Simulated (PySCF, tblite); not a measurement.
**C3H10AlAsO: geometry, infrared bands and NMR shifts**

Wanted: the infrared bands and NMR shifts of C3H10AlAsO (`[H][As@OH25+]([H])(C)[Al@H-]1[CH2]C[O]1`), by calculation.

The runs use tblite 0.8.0 and PySCF 2.14.0, with density-fitted response routines of our own; the level of theory stands in each step. All values are computed, except where a source is named. Atoms are numbered from 0 throughout.

### Step 1. The starting structure

16 atoms, charge 0, multiplicity 1; geometry from: force field or distance geometry start.

Bonds of the start (Å): C0–As1 1.99, As1–Al2 2.39, Al2–C3 1.96, C3–C4 1.51, C4–O5 1.39, O5–Al2 1.85, C0–H6 1.10, C0–H7 1.13, C0–H8 1.10, As1–H9 1.57, As1–H10 1.56, Al2–H11 1.57, C3–H12 1.11, C3–H13 1.11, C4–H14 1.12, C4–H15 1.10.

### Step 2. Optimising the geometry with GFN2-xTB

What the job is given:

```
{"job": {"kind": "relax", "xc": "GFN2-xTB", "basis": "xTB"}, "charge": 0, "multiplicity": 1}
C      2.935400     0.280800     0.684800
As     1.522300    -1.085500     0.399500
Al    -0.434300     0.075000    -0.317800
C     -2.202600    -0.550300     0.249200
C     -2.417400     0.945000     0.294200
O     -1.225900     1.106700     0.994400
H      3.822900    -0.139000     1.174100
H      2.458900     1.099400     1.296600
H      3.159200     0.725400    -0.301600
H      2.053300    -1.998100    -0.758300
H      1.330200    -1.897700     1.718600
H     -0.360100     0.889000    -1.658000
H     -2.287900    -1.060600     1.232500
H     -2.776500    -1.027200    -0.568900
H     -2.267500     1.352400    -0.740800
H     -3.317700     1.293800     0.825200
```

The run is started by

```bash
OMP_NUM_THREADS=1 python probes_run.py task.json out
```

This one command runs all jobs of the session in turn.

The log of the run:

```text
step      E/eV     max force
  0    -515.29929    4.091
  1    -515.88562    2.387
  2    -516.45146    1.699
  3    -516.65363    1.055
  4    -516.78619    0.935
  5    -516.89276    0.854
  6    -516.96932    0.825
  7    -517.04339    0.757
  8    -517.10863    0.697
  9    -517.15943    0.638
 10    -517.21194    0.765
 11    -517.27866    0.757
 12    -517.34318    0.774
 13    -517.39898    0.663
 14    -517.44036    0.449
 15    -517.47014    0.437
 16    -517.49782    0.352
 17    -517.51747    0.327
 18    -517.53077    0.298
 19    -517.54579    0.309
 20    -517.55999    0.273
 21    -517.56954    0.217
 22    -517.57471    0.129
 23    -517.57783    0.156
 24    -517.58099    0.159
 25    -517.58496    0.151
 26    -517.59044    0.171
 27    -517.59621    0.190
 28    -517.60225    0.227
 29    -517.60828    0.207
 30    -517.61484    0.238
 31    -517.62234    0.239
 32    -517.63056    0.243
 33    -517.63798    0.206
 34    -517.64369    0.166
 35    -517.64817    0.162
 36    -517.65346    0.186
 37    -517.66072    0.225
 38    -517.66743    0.228
 39    -517.67440    0.205
 40    -517.68186    0.239
 41    -517.69011    0.249
 42    -517.69722    0.193
 43    -517.70181    0.149
 44    -517.70379    0.145
 45    -517.70546    0.149
 46    -517.70694    0.099
 47    -517.70965    0.068
 48    -517.71065    0.077
 49    -517.71210    0.076
 50    -517.71294    0.071
 51    -517.71393    0.056
 52    -517.71498    0.068
 53    -517.71626    0.074
 54    -517.71759    0.084
 55    -517.71890    0.086
 56    -517.72012    0.078
 57    -517.72135    0.081
 58    -517.72270    0.080
 59    -517.72419    0.072
 60    -517.72562    0.078
 61    -517.72682    0.086
 62    -517.72787    0.081
 63    -517.72887    0.075
 64    -517.72995    0.084
 65    -517.73114    0.086
 66    -517.73225    0.067
 67    -517.73325    0.094
 68    -517.73435    0.108
 69    -517.73572    0.114
 70    -517.73765    0.115
 71    -517.73929    0.097
 72    -517.74044    0.090
 73    -517.74132    0.081
 74    -517.74245    0.105
 75    -517.74365    0.100
 76    -517.74468    0.069
 77    -517.74523    0.046
 78    -517.74568    0.052
 79    -517.74611    0.075
 80    -517.74668    0.084
 81    -517.74735    0.071
 82    -517.74809    0.059
 83    -517.74863    0.043
 84    -517.74902    0.042
 85    -517.74930    0.034
 86    -517.74958    0.030
 87    -517.74983    0.033
 88    -517.75004    0.035
 89    -517.75021    0.031
 90    -517.75038    0.031
 91    -517.75058    0.030
 92    -517.75083    0.033
 93    -517.75116    0.052
 94    -517.75157    0.061
 95    -517.75200    0.050
 96    -517.75235    0.044
 97    -517.75264    0.041
 98    -517.75296    0.044
 99    -517.75338    0.052
100    -517.75380    0.042
101    -517.75411    0.035
102    -517.75436    0.036
103    -517.75470    0.046
104    -517.75529    0.066
105    -517.75622    0.072
106    -517.75709    0.062
107    -517.75767    0.071
108    -517.75808    0.056
109    -517.75880    0.062
110    -517.76007    0.087
111    -517.76149    0.108
112    -517.76270    0.076
113    -517.76341    0.042
114    -517.76371    0.035
115    -517.76386    0.034
116    -517.76395    0.020
117    -517.76404    0.018
118    -517.76413    0.015
119    -517.76421    0.018
120    -517.76425    0.017
121    -517.76427    0.015
122    -517.76431    0.016
123    -517.76437    0.021
124    -517.76448    0.032
125    -517.76462    0.039
126    -517.76478    0.036
127    -517.76493    0.024
128    -517.76507    0.027
129    -517.76517    0.023
130    -517.76523    0.015
131    -517.76527    0.015
132    -517.76531    0.018
133    -517.76536    0.019
134    -517.76542    0.016
135    -517.76547    0.014
136    -517.76551    0.011
137    -517.76553    0.009
```

Relaxation path: (not every step is listed)

```csv
step,energy from step 0 (eV),largest force (eV/Å)
0,0.0000,4.0907
1,-0.5863,2.3870
2,-1.1522,1.6986
3,-1.3543,1.0553
4,-1.4869,0.9350
5,-1.5935,0.8540
6,-1.6700,0.8251
7,-1.7441,0.7568
8,-1.8093,0.6967
20,-2.2607,0.2726
32,-2.3313,0.2433
44,-2.4045,0.1449
56,-2.4208,0.0778
68,-2.4351,0.1082
80,-2.4474,0.0842
92,-2.4515,0.0329
104,-2.4560,0.0661
116,-2.4647,0.0201
128,-2.4658,0.0270
132,-2.4660,0.0180
133,-2.4661,0.0186
134,-2.4661,0.0164
135,-2.4662,0.0144
136,-2.4662,0.0114
137,-2.4662,0.0088
```

Close pairs (by a distance rule), those that changed most:

```csv
bond,before (Å),after (Å),change (Å)
As1–Al2,2.385,2.638,+0.253
Al2–O5,1.847,1.707,-0.141
As1–H9,1.567,1.495,-0.072
C4–O5,1.391,1.450,+0.058
Al2–C3,1.959,2.009,+0.049
As1–H10,1.561,1.512,-0.049
Al2–C4,2.250,2.288,+0.038
C0–H7,1.128,1.091,-0.036
```

The final coordinates are the input of the step that follows.

### Step 3. Harmonic vibrations with GFN2-xTB

What the job is given:

```
{"job": {"kind": "ir", "xc": "GFN2-xTB", "basis": "xTB"}, "charge": 0, "multiplicity": 1}
C      2.473520     0.390201     0.743881
As     1.417511    -1.254508     0.747321
Al    -0.442172    -0.012649    -0.652679
C     -2.339959    -0.460673    -0.170394
C     -2.199581     0.945460     0.455618
O     -0.812689     1.343449     0.314994
H      3.543682     0.206572     0.643943
H      2.286685     0.940592     1.667425
H      2.127241     1.010218    -0.088327
H      2.212837    -1.978674    -0.290802
H      2.178667    -1.944209     1.856475
H      0.502752    -0.131536    -1.868167
H     -2.555408    -1.207845     0.599016
H     -3.152749    -0.497823    -0.896546
H     -2.811302     1.690362    -0.057698
H     -2.436632     0.970009     1.519494
```

The log of the run:

```text
mode    cm-1     km/mol
  1      54.0      0.56
  2      59.5      2.97
  3      67.7      2.47
  4     106.6      0.44
  5     119.8      1.44
  6     134.4      1.25
  7     192.1     19.72
  8     218.9      0.40
  9     430.4      1.47
 10     488.3     65.48
 11     513.8    186.71
 12     576.4     50.67
 13     586.8    393.17
 14     614.1     90.05
 15     635.0      2.69
 16     671.0      8.70
 17     773.6     77.51
 18     867.0     28.61
 19     872.1    113.90
 20     899.2     74.02
 21     925.5     72.47
 22     970.2    215.22
 23     988.1     25.79
 24    1101.0      7.71
 25    1133.0      0.10
 26    1203.4      1.62
 27    1291.4     11.16
 28    1299.3      5.44
 29    1422.4      2.16
 30    1432.2      3.48
 31    1443.5      4.38
 32    1491.5      3.77
 33    1776.9    455.01
 34    1844.4    839.33
 35    1961.5    624.89
 36    2919.3      6.00
 37    2932.4     59.62
 38    2934.4     29.84
 39    2958.7     69.64
 40    2964.6     58.58
 41    2971.7     10.80
 42    2974.3     21.46
```

Hardware: 1 thread of Arm Neoverse N1, shared host.

Which atoms move in the most intense modes:

```csv
cm⁻¹,km/mol,atoms
514,186.7,H11 86 %
587,393.2,"H11 61 %, C3 11 %"
614,90.0,"C3 36 %, Al2 26 %, O5 13 %, H13 11 %"
872,113.9,"H6 33 %, C0 15 %, H8 13 %, H9 12 %"
970,215.2,"H9 49 %, H10 48 %"
1777,455.0,H11 95 %
1844,839.3,H10 99 %
1962,624.9,H9 98 %
```

### Step 4. Nuclear shieldings: PBE0/pcSseg-1

Same as in step 3 but for these lines:

```diff
@@ -1,2 +1,2 @@
-{"job": {"kind": "ir", "xc": "GFN2-xTB", "basis": "xTB"}, "charge": 0, "multiplicity": 1}
+{"job": {"kind": "nmr", "xc": "PBE0", "basis": "pcSseg-1"}, "charge": 0, "multiplicity": 1}
 C      2.473520     0.390201     0.743881
```

With the program's defaults for keys left out, this is: GIAO PBE0/pcSseg-1 NMR shielding, non-relativistic, gas phase.

The log of the run:

```text
coarse grid: 59128 points
cycle   1  E = -2672.8094658428  dE = -3.309e-01  |g| = 1.097e+00  |ddm| = 3.582e+00
cycle   2  E = -2672.1575931835  dE =  6.519e-01  |g| = 1.942e+00  |ddm| = 2.968e+00
cycle   3  E = -2672.9462802171  dE = -7.887e-01  |g| = 3.986e-01  |ddm| = 2.634e+00
cycle   4  E = -2672.9743398551  dE = -2.806e-02  |g| = 1.149e-01  |ddm| = 3.771e-01
cycle   5  E = -2672.9766866961  dE = -2.347e-03  |g| = 3.839e-02  |ddm| = 1.434e-01
cycle   6  E = -2672.9770857610  dE = -3.991e-04  |g| = 8.102e-03  |ddm| = 4.326e-02
cycle   7  E = -2672.9770987093  dE = -1.295e-05  |g| = 2.405e-03  |ddm| = 8.045e-03
cycle   8  E = -2672.9771001678  dE = -1.459e-06  |g| = 4.157e-04  |ddm| = 2.749e-03
final grid: 123520 points
cycle   9  E = -2672.9771765315  dE = -9.991e-08  |g| = 4.772e-04  |ddm| = 1.917e-03
cycle  10  E = -2672.9771765058  dE =  2.567e-08  |g| = 6.059e-04  |ddm| = 8.839e-04
cycle  11  E = -2672.9771765869  dE = -8.113e-08  |g| = 7.349e-05  |ddm| = 4.621e-04
cycle  12  E = -2672.9771765878  dE = -9.104e-10  |g| = 2.179e-05  |ddm| = 7.738e-05
converged SCF energy = -2672.9771765878

GIAO shielding tensors (ppm)
atom      isotropic    diamagn.    paramagn.     s11        s22        s33       span
  0 C      188.928     249.754     -60.826    180.067    191.168    195.549     15.482
  1 As    1742.007    2879.070   -1137.063   1567.229   1784.940   1873.850    306.621
  2 Al     399.738     796.144    -396.406    347.576    373.547    478.093    130.517
  3 C      162.879     253.274     -90.395    125.934    169.023    193.680     67.746
  4 C      114.728     242.615    -127.887     79.901    101.778    162.504     82.603
  5 O      195.518     397.891    -202.373     93.274    198.065    295.215    201.940
  6 H       30.107      27.979       2.127     23.559     27.189     39.572     16.013
  7 H       30.572      29.928       0.644     25.611     27.175     38.931     13.320
  8 H       30.170      31.288      -1.118     24.029     28.940     37.540     13.510
  9 H       28.346      30.630      -2.285     21.601     22.626     40.811     19.210
 10 H       27.411      28.897      -1.486     20.398     22.105     39.729     19.331
 11 H       26.473      30.127      -3.654     21.828     26.153     31.438      9.611
 12 H       29.804      31.096      -1.291     26.771     28.199     34.444      7.673
 13 H       30.160      30.284      -0.124     26.155     28.087     36.238     10.083
 14 H       27.074      28.324      -1.250     22.038     26.533     32.651     10.613
 15 H       27.043      28.967      -1.924     22.212     26.541     32.377     10.165
```

Run time: 65 s. Hardware: 1 thread of Arm Neoverse N1, shared host; peak memory 0.76 GiB.

Shifts follow as δ = σ(reference) − σ, with reference shieldings (ppm) from runs at the same level and on the same kind of geometry: 1H TMS 31.72, 13C TMS 186.9, 17O H2O 336.1, 27Al AlH4- 490.0, 75As AsH3 1989. The references are single molecules in the gas phase, so shifts against H2O, NH3, PH3, H3PO4 or CFCl3 are not on the usual liquid scales and can be off by tens of ppm. Shifts against hydride references such as AlH4− lie on their own scale. Atoms listed in one row are averaged.

```csv
atoms,environment,σ (ppm),δ (ppm)
C4,,114.7,72.2
C3,"carbon bonded to C, Al, 2 H",162.9,24.0
C0,"carbon bonded to As, 3 H",188.9,-2.0
H11,,26.47,5.24
H15,,27.04,4.67
H14,,27.07,4.64
H10,"hydrogen on an arsenic bonded to C, Al",27.41,4.31
H9,"hydrogen on an arsenic bonded to C, Al",28.35,3.37
H12,"hydrogen on a carbon bonded to C, Al",29.80,1.91
H13,"hydrogen on a carbon bonded to C, Al",30.16,1.56
"H6, H7, H8",hydrogen on a carbon bonded to As,30.28,1.43
As1,"arsenic bonded to C, Al, 2 H",1742,247
Al2,,399.7,90.2
O5,"oxygen bonded to C, Al",195.5,140.6
```

Charges from the same density, by scheme (e):

```csv
atoms,Mulliken,IAO,Hirshfeld,ESP fit
C0,-0.41,-0.59,-0.15,-0.16
As1,-0.18,0.37,0.26,0.02
Al2,0.93,0.81,0.41,0.97
C3,-0.61,-0.63,-0.24,-1.22
C4,0.07,-0.06,-0.02,0.80
O5,-0.68,-0.72,-0.35,-0.78
```

Mayer bond orders: C0–As1 1.05, As1–Al2 0.20, Al2–C3 0.84, C3–C4 0.97, C4–O5 0.87, O5–Al2 0.96.

Ring of atoms Al2, C3, C4, O5: NICS(0) -6.0, NICS(1) -1.3, NICS(1)zz -0.9 ppm (means of both faces).

The fields below are evaluated on a grid from the run's orbitals.

Frontier orbitals at PBE0/pcSseg-1, with the share of their density that lies nearest to each atom:

```csv
orbital,energy (eV),lies on
HOMO,-6.83,C3 40 %; Al2 14 %; O5 11 %
LUMO,-1.01,As1 29 %; H10 28 %; Al2 18 %
```

ELF in a plane through or near 6 of the atoms.

Ten even steps from ' ' (0.00) to '@' (1.00):
```
                                                        
                                                        
                                                        
                                                        
                ....        --++++::    ..--..          
              ::==--..    ..**%%%%==  ::%%@@##          
        --++====****--    ::##%%%%**::##@@@@@@::        
      ..%%@@@@**--**++..  ::%%++--##++##@@@@@@::        
      --@@@@@@++%%::++..  ::##%%####..::%%%%**          
      ::@@@@@@##--##**::....==++----****++::            
        ..--::--##++--==##==    ::**##****--..          
              ::==..--::%%##....##%%::--##%%##..        
            ..++**::::::%%##::++%%%%--::%%@@%%::        
            ++@@@@##--++%%**..==##**++++**####..        
          ..**@@@@@@##++**--  ..----::::..::::          
            ==%%@@%%==::::..    ....                    
              ::==::                                    
                                                        
                                                        
                                                        
```
The map spans 12.2 Å across and 8.8 Å up, centred on the molecule. Atoms in the plane (x, y in Å): C0 (-2.4, 0.7), C3 (2.3, -0.8), C4 (2.3, 0.7), O5 (1.0, 1.2), H6 (-3.5, 0.7), H14 (3.0, 1.3).

On the surface of density 0.002 e/bohr³ the electrostatic potential runs from -2.09 V near O5 to 1.32 V near H10.

### Step 5. What came out

```
                                                              quantity                                               value
                             strongest single infrared mode (GFN2-xTB)                               1844 cm⁻¹, 839 km/mol
                                          zero-point energy (GFN2-xTB)                                       71.2 kcal/mol
                                13C shifts against TMS (PBE0/pcSseg-1)                                72.2, 24.0, -2.0 ppm
1H shifts against TMS (PBE0/pcSseg-1, means over atoms taken as alike)  5.24, 4.67, 4.64, 4.31, 3.37, 1.91, 1.56, 1.43 ppm
                              75As shifts against AsH3 (PBE0/pcSseg-1)                                             247 ppm
                             27Al shifts against AlH4- (PBE0/pcSseg-1)                                            90.2 ppm
                                17O shifts against H2O (PBE0/pcSseg-1)                                           140.6 ppm
                                 surface potential, least and greatest                                  -2.09 V and 1.32 V
```

What this shows: The optimisation took 137 steps and gained 2.466 eV; among the close pairs (by a distance rule), As1–Al2 changed most, from 2.385 to 2.638 Å. All 42 modes are real, so the xTB geometry is a minimum. The strongest single mode, at 1844 cm⁻¹, moves mainly H10. GFN2-xTB is a fitted tight-binding method: band positions and strengths are rough. Its intensities can rank the bands wrongly. At PBE0/pcSseg-1: The largest span, 307 ppm, is at As1, where the paramagnetic term is -1137 ppm. By nearest atom (PBE0/pcSseg-1), the HOMO sits on C3 40 %; Al2 14 % and the LUMO on As1 29 %; H10 28 %. Spin-orbit coupling is left out, which matters for shieldings and couplings at and beside the heavy atoms.
